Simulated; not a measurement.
# AlClH₃N (built from SMILES [NH2][AlH][Cl]): search for a transition state

Wanted: the transition state of a 1,2-elimination (form H2–H4 and break Al1–H2, N3–H4). The guess is relaxed with those distances held, a saddle search follows, and vibrations and two downhill relaxations check it.

Program: an electronic-structure code, Gaussian basis. Level of theory: PBE0-D4, def2-SVP first, then def2-TZVP. These are calculated values, not measurements.

91 further runs of the same task are left out: 1 that didn't finish, 90 set aside as unsound or not needed.

**1. Starting geometry**

The guess: 6 atoms, charge 0, spin multiplicity 1.

Atoms are counted from 1 here; the program's logs count them from 0.

Bond lengths: Al1–N3 1.711 Å, Al1–H4 1.897 Å, Al1–Cl5 2.029 Å, N3–H6 1.009 Å. Angles: N3–Al1–H4 43.4°, N3–Al1–Cl5 162.6°, H4–Al1–Cl5 154.0°, Al1–N3–H6 147.6°.

Geometry (Å):

```
atom    x (Å)    y (Å)    z (Å)
 Al1   0.2196   0.5048   0.5770
  H2   1.2496  -0.6397  -0.7018
  N3  -0.9151  -0.3324  -0.3915
  H4   0.2802  -0.7485  -0.8452
 Cl5   1.0505   1.7225   1.9709
  H6  -1.8849  -0.5066  -0.6094
```

Distances that are to change: H2–H4 0.99 Å, Al1–H2 2.00 Å, N3–H4 1.34 Å.

**2. Constrained relaxation of the guess**

Contents of hold/in.yaml:

```yaml
crystal:
  periodic: [false, false, false]
  atoms:
    - {symbol: Al, position_ang: [0.219600, 0.504800, 0.577000]}
    - {symbol: H, position_ang: [1.249600, -0.639700, -0.701800]}
    - {symbol: N, position_ang: [-0.915100, -0.332400, -0.391500]}
    - {symbol: H, position_ang: [0.280200, -0.748500, -0.845200]}
    - {symbol: Cl, position_ang: [1.050500, 1.722500, 1.970900]}
    - {symbol: H, position_ang: [-1.884900, -0.506600, -0.609400]}
basis:
  gaussian: {orbitals: def2-SVP}
hamiltonian: {xc: pbe0, dispersion: d4}
relax: {f_tol: 0.08, max_steps: 120, escape_saddle: false, constraints: [{distance: [1, 3]}, {distance: [0, 1]}, {distance: [2, 3]}]}
```

Command:

```sh
$ dft run in.yaml --threads 2 --pin off --events-out ev --progress --plain --max-ram 4352MiB
```

After this run come: A starting Hessian; Saddle search in the small basis; Saddle search in triple zeta; Checking the order of the point; Relaxing after a step of 0.30 Å one way along the mode; Relaxing after a step of 0.30 Å the other way along the mode.

Before running it: what results should come out? Wanted: imaginary mode; barrier from the start side; barrier from the end side; energy of the step; pairs that change; zero-point energy at the saddle.

The runs gave:

```
                       quantity                                      value
                 imaginary mode                                  474i cm⁻¹
    barrier from the start side                                   3.240 eV
      barrier from the end side                                   0.049 eV
             energy of the step                                  +3.191 eV
              pairs that change  H2–H4 formed, Al1–H2 broken, N3–H4 broken
zero-point energy at the saddle                                   0.803 eV
```

In words: The point has a single imaginary mode (474i cm⁻¹), as a transition state must. Going downhill both ways gives the intended start and end. At PBE0-D4/def2-TZVP the electronic barrier is 3.240 eV, about 126 kT at 298 K, and the step runs 3.191 eV uphill. A step off the saddle overshot and began above it in energy, so the link to its end is likely but not proven. Lower complexes than these ends may exist.

Timing: 98 of the runs behind this (inputs of 2 to 6 atoms) took 0.1 to 40 s of wall time each (median 2.1 s), on 2 threads (processor not recorded). Among them: PBE0-D4/def2-TZVP relaxation (2 runs, 2 to 4 atoms), 0.15 to 12 s each; PBE0-D4/def2-SVP (2 runs, 6 atoms), 4.2 to 21 s each; PBE0-D4/def2-TZVP (2 runs, 6 atoms), 14 to 22 s each; PBE0-D4/def2-TZVP vibrational analysis (5 runs, 2 to 6 atoms), 0.2 to 40 s each. The times give a sense of scale, and aren't a controlled comparison. The program was a development build.
